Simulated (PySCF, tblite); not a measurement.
# C₅H₇BCl₂: geometry, infrared bands and NMR shifts

Wanted: the infrared bands and NMR shifts of C₅H₇BCl₂ (`CCC=C=CB(Cl)Cl`), by calculation.

The runs use tblite 0.8.0 and PySCF 2.14.0, with density-fitted response routines of our own; the level of theory stands in each step. All values are computed, except where a source is named. Atoms count from 0, in the outputs and in this text.

## 1. Starting geometry

15 atoms, charge 0, multiplicity 1; geometry from: force field or distance geometry start.

Bonds of the start (Å): C0–C1 1.50, C1–C2 1.50, C2–C3 1.30, C3–C4 1.32, C4–B5 1.55, B5–Cl6 1.83, B5–Cl7 1.84, C0–H8 1.11, C0–H9 1.13, C0–H10 1.11, C1–H11 1.11, C1–H12 1.10, C2–H13 1.05, C4–H14 1.05.

## 2. Relaxing the molecule with GFN2-xTB

What the job is given:

```
{"job": {"kind": "relax", "xc": "GFN2-xTB", "basis": "xTB"}, "charge": 0, "multiplicity": 1}
C     -1.833500     0.692600     0.083600
C     -1.328800    -0.307300    -0.906800
C     -0.368900    -1.203900    -0.190200
C      0.563100    -0.579900     0.469600
C      1.510600     0.038300     1.140100
B      2.761300     0.381700     0.295000
Cl     2.855400     1.986100    -0.586200
Cl     3.754400    -1.023200    -0.366100
H     -0.976900     1.282900     0.474000
H     -2.272700     0.119100     0.948600
H     -2.636700     1.323500    -0.348300
H     -0.837200     0.230300    -1.746900
H     -2.155300    -0.940500    -1.257800
H     -0.368400    -2.251000    -0.176700
H      1.329200     0.259400     2.146200
```

Launch:

```console
$ OMP_NUM_THREADS=1 python probes_run.py task.json out
```

One launch serves the whole session: the jobs run in the order shown.

The log of the run:

```text
step      E/eV     max force
  0    -668.79564    2.057
  1    -669.03258    1.335
  2    -669.17364    0.767
  3    -669.23049    1.400
  4    -669.25338    1.281
  5    -669.27893    0.471
  6    -669.29973    0.423
  7    -669.31270    0.547
  8    -669.32773    0.443
  9    -669.33930    0.285
 10    -669.34840    0.280
 11    -669.35564    0.291
 12    -669.36203    0.229
 13    -669.36791    0.167
 14    -669.37250    0.195
 15    -669.37631    0.233
 16    -669.38092    0.223
 17    -669.38668    0.218
 18    -669.39233    0.193
 19    -669.39727    0.192
 20    -669.40237    0.193
 21    -669.40872    0.216
 22    -669.41642    0.207
 23    -669.42445    0.238
 24    -669.43150    0.231
 25    -669.43757    0.198
 26    -669.44378    0.208
 27    -669.45032    0.218
 28    -669.45721    0.199
 29    -669.46428    0.232
 30    -669.47049    0.231
 31    -669.47515    0.157
 32    -669.47884    0.147
 33    -669.48258    0.142
 34    -669.48684    0.199
 35    -669.49054    0.202
 36    -669.49563    0.230
 37    -669.50194    0.183
 38    -669.51203    0.187
 39    -669.51687    0.170
 40    -669.52163    0.178
 41    -669.52485    0.185
 42    -669.53033    0.241
 43    -669.53592    0.436
 44    -669.54962    0.356
 45    -669.57080    0.354
 46    -669.58495    0.345
 47    -669.58907    0.397
 48    -669.60456    0.301
 49    -669.61300    0.177
 50    -669.61636    0.137
 51    -669.61804    0.124
 52    -669.62027    0.114
 53    -669.62223    0.122
 54    -669.62350    0.118
 55    -669.62494    0.117
 56    -669.62637    0.103
 57    -669.62794    0.143
 58    -669.62954    0.114
 59    -669.63123    0.114
 60    -669.63304    0.131
 61    -669.63547    0.138
 62    -669.63848    0.177
 63    -669.64179    0.155
 64    -669.64462    0.164
 65    -669.64711    0.141
 66    -669.64904    0.205
 67    -669.65250    0.204
 68    -669.65616    0.103
 69    -669.65754    0.072
 70    -669.65830    0.081
 71    -669.65915    0.090
 72    -669.65992    0.068
 73    -669.66042    0.041
 74    -669.66071    0.039
 75    -669.66094    0.039
 76    -669.66108    0.017
 77    -669.66115    0.015
 78    -669.66118    0.013
 79    -669.66120    0.012
 80    -669.66122    0.012
 81    -669.66124    0.011
 82    -669.66128    0.016
 83    -669.66134    0.019
 84    -669.66141    0.021
 85    -669.66149    0.020
 86    -669.66156    0.022
 87    -669.66167    0.025
 88    -669.66182    0.031
 89    -669.66201    0.027
 90    -669.66217    0.024
 91    -669.66228    0.023
 92    -669.66237    0.023
 93    -669.66244    0.021
 94    -669.66250    0.015
 95    -669.66253    0.014
 96    -669.66255    0.013
 97    -669.66259    0.013
 98    -669.66264    0.017
 99    -669.66273    0.025
100    -669.66285    0.030
101    -669.66305    0.045
102    -669.66341    0.075
103    -669.66406    0.116
104    -669.66520    0.162
105    -669.66701    0.183
106    -669.66963    0.162
107    -669.65537    0.578
108    -669.67291    0.152
109    -669.67473    0.103
110    -669.67786    0.092
111    -669.67696    0.381
112    -669.68385    0.087
113    -669.68603    0.084
114    -669.68588    0.318
115    -669.69053    0.063
116    -669.69198    0.073
117    -669.69096    0.276
118    -669.69543    0.067
119    -669.69649    0.068
120    -669.69789    0.120
121    -669.69877    0.065
122    -669.69928    0.051
123    -669.70012    0.057
124    -669.70056    0.060
125    -669.70099    0.053
126    -669.70163    0.090
127    -669.70229    0.070
128    -669.70316    0.093
129    -669.70421    0.109
130    -669.70508    0.078
131    -669.70587    0.075
132    -669.70678    0.068
133    -669.70816    0.089
134    -669.70879    0.093
135    -669.70953    0.093
136    -669.71019    0.038
137    -669.71049    0.036
138    -669.71074    0.028
139    -669.71092    0.048
140    -669.71112    0.045
141    -669.71142    0.051
142    -669.71183    0.070
143    -669.71250    0.094
144    -669.71328    0.083
145    -669.71384    0.044
146    -669.71409    0.029
147    -669.71421    0.026
148    -669.71431    0.026
149    -669.71442    0.022
150    -669.71450    0.017
151    -669.71458    0.021
152    -669.71468    0.026
153    -669.71480    0.025
154    -669.71494    0.028
155    -669.71504    0.027
156    -669.71511    0.022
157    -669.71515    0.015
158    -669.71519    0.016
159    -669.71524    0.018
160    -669.71530    0.027
161    -669.71537    0.027
162    -669.71545    0.032
163    -669.71553    0.029
164    -669.71563    0.025
165    -669.71572    0.020
166    -669.71577    0.011
167    -669.71580    0.008
```

Relaxation path: (not every step is listed)

| step | energy from step 0 (eV) | largest force (eV/Å) |
| --- | --- | --- |
| 0 | 0.0000 | 2.0568 |
| 1 | -0.2369 | 1.3347 |
| 2 | -0.3780 | 0.7667 |
| 3 | -0.4348 | 1.3999 |
| 4 | -0.4577 | 1.2807 |
| 5 | -0.4833 | 0.4714 |
| 6 | -0.5041 | 0.4233 |
| 7 | -0.5171 | 0.5472 |
| 8 | -0.5321 | 0.4433 |
| 23 | -0.6288 | 0.2379 |
| 38 | -0.7164 | 0.1869 |
| 53 | -0.8266 | 0.1216 |
| 68 | -0.8605 | 0.1029 |
| 83 | -0.8657 | 0.0194 |
| 98 | -0.8670 | 0.0175 |
| 113 | -0.8904 | 0.0839 |
| 128 | -0.9075 | 0.0928 |
| 143 | -0.9169 | 0.0942 |
| 158 | -0.9195 | 0.0155 |
| 162 | -0.9198 | 0.0317 |
| 163 | -0.9199 | 0.0287 |
| 164 | -0.9200 | 0.0253 |
| 165 | -0.9201 | 0.0202 |
| 166 | -0.9201 | 0.0107 |
| 167 | -0.9202 | 0.0082 |

Close pairs (by a distance rule), those that changed most:

```csv
bond,before (Å),after (Å),change (Å)
B5–Cl7,1.843,1.727,-0.117
B5–Cl6,1.833,1.726,-0.107
C0–H9,1.127,1.088,-0.039
C4–H14,1.046,1.085,+0.039
C2–H13,1.047,1.083,+0.036
C0–C1,1.495,1.522,+0.027
C0–H8,1.111,1.087,-0.024
C0–H10,1.109,1.088,-0.021
```

The end geometry stands in the next job.

## 3. Vibrational analysis with GFN2-xTB

What the job is given:

```
{"job": {"kind": "ir", "xc": "GFN2-xTB", "basis": "xTB"}, "charge": 0, "multiplicity": 1}
C     -1.676686     0.827321    -0.331864
C     -1.619906    -0.662946    -0.635841
C     -0.347557    -1.308727    -0.159154
C      0.587704    -0.709468     0.499302
C      1.555214    -0.074440     1.119559
B      2.706051     0.640737     0.387505
Cl     3.953899     1.433512     1.277486
Cl     2.774916     0.684019    -1.337145
H     -0.841724     1.339568    -0.804141
H     -1.621519     1.000330     0.740450
H     -2.604205     1.254585    -0.705831
H     -1.699405    -0.825295    -1.714446
H     -2.465559    -1.174439    -0.166074
H     -0.239917    -2.359806    -0.395893
H      1.534281    -0.056960     2.204175
```

The log of the run:

```text
mode    cm-1     km/mol
  1      33.2      0.10
  2      48.2      0.15
  3      64.8      0.25
  4     127.6      0.40
  5     163.9      0.63
  6     226.7      3.35
  7     243.5      0.71
  8     262.1      0.87
  9     338.4      2.70
 10     402.6      2.60
 11     436.3      9.14
 12     558.9      8.85
 13     602.7      1.30
 14     676.3     33.00
 15     763.7    116.41
 16     819.1      6.93
 17     871.8     25.87
 18     902.2     10.15
 19    1008.5     70.02
 20    1057.1     64.46
 21    1078.8      0.76
 22    1088.8     56.72
 23    1149.7     13.83
 24    1209.5     31.68
 25    1236.9      0.69
 26    1324.2      1.46
 27    1388.4    147.65
 28    1416.3     14.11
 29    1466.2      2.47
 30    1494.8      3.21
 31    1502.0      3.94
 32    2047.9    398.98
 33    2941.3     30.81
 34    2964.0     35.15
 35    3011.0     21.53
 36    3028.7      8.38
 37    3038.7     39.10
 38    3039.7     38.72
 39    3045.1     19.78
```

Which atoms move in the most intense modes:

| cm⁻¹ | km/mol | atoms |
| --- | --- | --- |
| 764 | 116.4 | B5 79 % |
| 1008 | 70.0 | B5 26 %, H10 17 %, C4 16 %, C0 11 % |
| 1057 | 64.5 | H13 16 %, H10 16 %, B5 15 %, C1 10 % |
| 1089 | 56.7 | B5 18 %, C1 16 %, C0 13 %, H14 13 % |
| 1388 | 147.7 | C4 37 %, C2 35 % |
| 2048 | 399.0 | C3 66 %, C2 21 %, C4 12 % |
| 3039 | 39.1 | H10 55 %, H9 34 % |
| 3040 | 38.7 | H9 32 %, H8 31 %, H10 28 % |

## 4. Nuclear shieldings: PBE0/pcSseg-1

Settings changed since step 3:

```diff
@@ -1,2 +1,2 @@
-{"job": {"kind": "ir", "xc": "GFN2-xTB", "basis": "xTB"}, "charge": 0, "multiplicity": 1}
+{"job": {"kind": "nmr", "xc": "PBE0", "basis": "pcSseg-1"}, "charge": 0, "multiplicity": 1}
 C     -1.676686     0.827321    -0.331864
```

Method: GIAO PBE0/pcSseg-1 NMR shielding, non-relativistic, gas phase.

The log of the run:

```text
coarse grid: 14104 points
cycle   1  E = -1139.3063973369  dE =  1.028e+00  |g| = 3.955e-01  |ddm| = 3.824e+00
cycle   2  E = -1139.3051915159  dE =  1.206e-03  |g| = 4.198e-01  |ddm| = 7.341e-01
cycle   3  E = -1139.3491495190  dE = -4.396e-02  |g| = 5.985e-02  |ddm| = 3.991e-01
cycle   4  E = -1139.3497779240  dE = -6.284e-04  |g| = 3.839e-02  |ddm| = 1.064e-01
cycle   5  E = -1139.3501675272  dE = -3.896e-04  |g| = 8.586e-03  |ddm| = 4.552e-02
cycle   6  E = -1139.3501852765  dE = -1.775e-05  |g| = 1.665e-03  |ddm| = 8.725e-03
cycle   7  E = -1139.3501858689  dE = -5.923e-07  |g| = 6.447e-04  |ddm| = 2.211e-03
final grid: 128344 points
cycle   8  E = -1139.3944080697  dE = -4.018e-05  |g| = 7.625e-03  |ddm| = 4.167e-02
cycle   9  E = -1139.3944055600  dE =  2.510e-06  |g| = 7.941e-03  |ddm| = 1.530e-02
cycle  10  E = -1139.3944222402  dE = -1.668e-05  |g| = 8.671e-04  |ddm| = 8.257e-03
cycle  11  E = -1139.3944223662  dE = -1.261e-07  |g| = 3.272e-04  |ddm| = 1.052e-03
cycle  12  E = -1139.3944223922  dE = -2.595e-08  |g| = 8.828e-05  |ddm| = 3.481e-04
cycle  13  E = -1139.3944223940  dE = -1.844e-09  |g| = 2.281e-05  |ddm| = 1.080e-04
cycle  14  E = -1139.3944223942  dE = -1.282e-10  |g| = 6.079e-06  |ddm| = 2.830e-05
converged SCF energy = -1139.3944223942

GIAO shielding tensors (ppm)
atom      isotropic    diamagn.    paramagn.     s11        s22        s33       span
  0 C      173.410     249.267     -75.856    166.298    170.150    183.782     17.484
  1 C      163.105     249.328     -86.223    159.041    163.627    166.648      7.608
  2 C       90.536     262.015    -171.478      5.934    114.633    151.043    145.109
  3 C      -47.085     261.705    -308.790    -87.674    -44.944     -8.636     79.037
  4 C       88.702     264.935    -176.233      8.488    103.482    154.135    145.648
  5 B       46.670     190.667    -143.996     14.532     36.982     88.497     73.964
  6 Cl     692.208    1145.667    -453.459    438.523    744.634    893.468    454.945
  7 Cl     721.191    1148.349    -427.158    446.510    777.098    939.965    493.455
  8 H       30.601      32.280      -1.679     26.001     29.703     36.099     10.098
  9 H       30.633      31.715      -1.082     26.751     29.142     36.007      9.256
 10 H       30.478      28.857       1.622     25.866     27.818     37.752     11.886
 11 H       29.529      30.408      -0.880     25.255     27.597     35.735     10.480
 12 H       29.555      29.632      -0.077     24.711     27.602     36.353     11.642
 13 H       25.922      30.611      -4.689     23.020     26.906     27.839      4.819
 14 H       25.792      31.021      -5.229     22.717     25.813     28.845      6.129
```

Run time: 50 s. Hardware: 1 thread of Arm Neoverse V1, shared host; peak memory 0.96 GiB.

The references, computed at this level on geometries of the same kind, shield at (ppm): 1H TMS 31.72, 13C TMS 186.9, 11B BF3·OEt2 100.1, 35Cl HCl 950. Their shielding less the atom's gives the shift. The references are single molecules in the gas phase. Atoms listed in one row are averaged.

| atoms | environment | σ (ppm) | δ (ppm) | δ scaled to CDCl3 |
| --- | --- | --- | --- | --- |
| C3 | central carbon of an allene | -47.1 | 234.0 | 226.5 |
| C4 | terminal carbon of a cumulated C=C=C unit | 88.7 | 98.2 | 94.0 |
| C2 | terminal carbon of a cumulated C=C=C unit | 90.5 | 96.4 | 92.2 |
| C1 | allylic sp3 CH2 | 163.1 | 23.8 | 21.3 |
| C0 | methyl carbon | 173.4 | 13.5 | 11.3 |
| H14 | hydrogen on a terminal carbon of a cumulated C=C=C unit | 25.79 | 5.93 | 5.69 |
| H13 | hydrogen on a terminal carbon of a cumulated C=C=C unit | 25.92 | 5.80 | 5.57 |
| H11, H12 | hydrogen on an allylic sp3 CH2 | 29.54 | 2.18 | 2.16 |
| H8, H9, H10 | hydrogen on a methyl carbon | 30.57 | 1.15 | 1.19 |
| B5 | boron bonded to C, 2 Cl | 46.7 | 53.4 | – |
| Cl6, Cl7 | chlorine bonded to B | 707 | 243 | – |

The scaled column applies a straight-line fit of computed shieldings to shifts measured in CDCl3, with any fitted terms for Cl, Br or S neighbours (root-mean-square error 0.16 ppm for H, 1.9 ppm for C).

Charges from the same density, by scheme (e):

| atoms | Mulliken | IAO | Hirshfeld | ESP fit |
| --- | --- | --- | --- | --- |
| C0 | -0.28 | -0.42 | -0.12 | -0.30 |
| C1 | -0.23 | -0.24 | -0.05 | 0.20 |
| C2 | -0.22 | -0.19 | -0.05 | -0.30 |
| C3 | 0.01 | 0.09 | 0.03 | 0.03 |
| C4 | -0.36 | -0.35 | -0.15 | -0.19 |
| B5 | 0.51 | 0.13 | 0.15 | 0.21 |
| Cl6, Cl7 | -0.19 | -0.05 | -0.07 | -0.11 |

Mayer bond orders: C0–C1 1.09, C1–C2 1.04, C2–C3 1.91, C3–C4 1.92, C4–B5 1.02, B5–Cl6 1.13, B5–Cl7 1.15.

## 5. What came out

```
                                                                quantity                              value
                               strongest single infrared mode (GFN2-xTB)              2048 cm⁻¹, 399 km/mol
                                            zero-point energy (GFN2-xTB)                      67.3 kcal/mol
                                  13C shifts against TMS (PBE0/pcSseg-1)  234.0, 98.2, 96.4, 23.8, 13.5 ppm
  1H shifts against TMS (PBE0/pcSseg-1, means over atoms taken as alike)         5.93, 5.80, 2.18, 1.15 ppm
                             11B shifts against BF3·OEt2 (PBE0/pcSseg-1)                           53.4 ppm
35Cl shifts against HCl (PBE0/pcSseg-1, means over atoms taken as alike)                            243 ppm
```

Over 167 steps the energy fell by 0.920 eV; of the close pairs, B5–Cl7 changed most, 1.843 to 1.727 Å. All 39 modes are real, so the xTB geometry is a minimum. The strongest single mode, at 2048 cm⁻¹, moves mainly C3. Unscaled tight-binding wavenumbers are off by several per cent, some by more. Its intensities can rank the bands wrongly. The most deshielded carbon is C3 (central carbon of an allene), at 234.0 ppm: the central sp carbon of an allene is among the most deshielded carbons of hydrocarbons. At PBE0/pcSseg-1: The widest tensor belongs to Cl6, Cl7: span 474 ppm, with a paramagnetic part of -440 ppm.
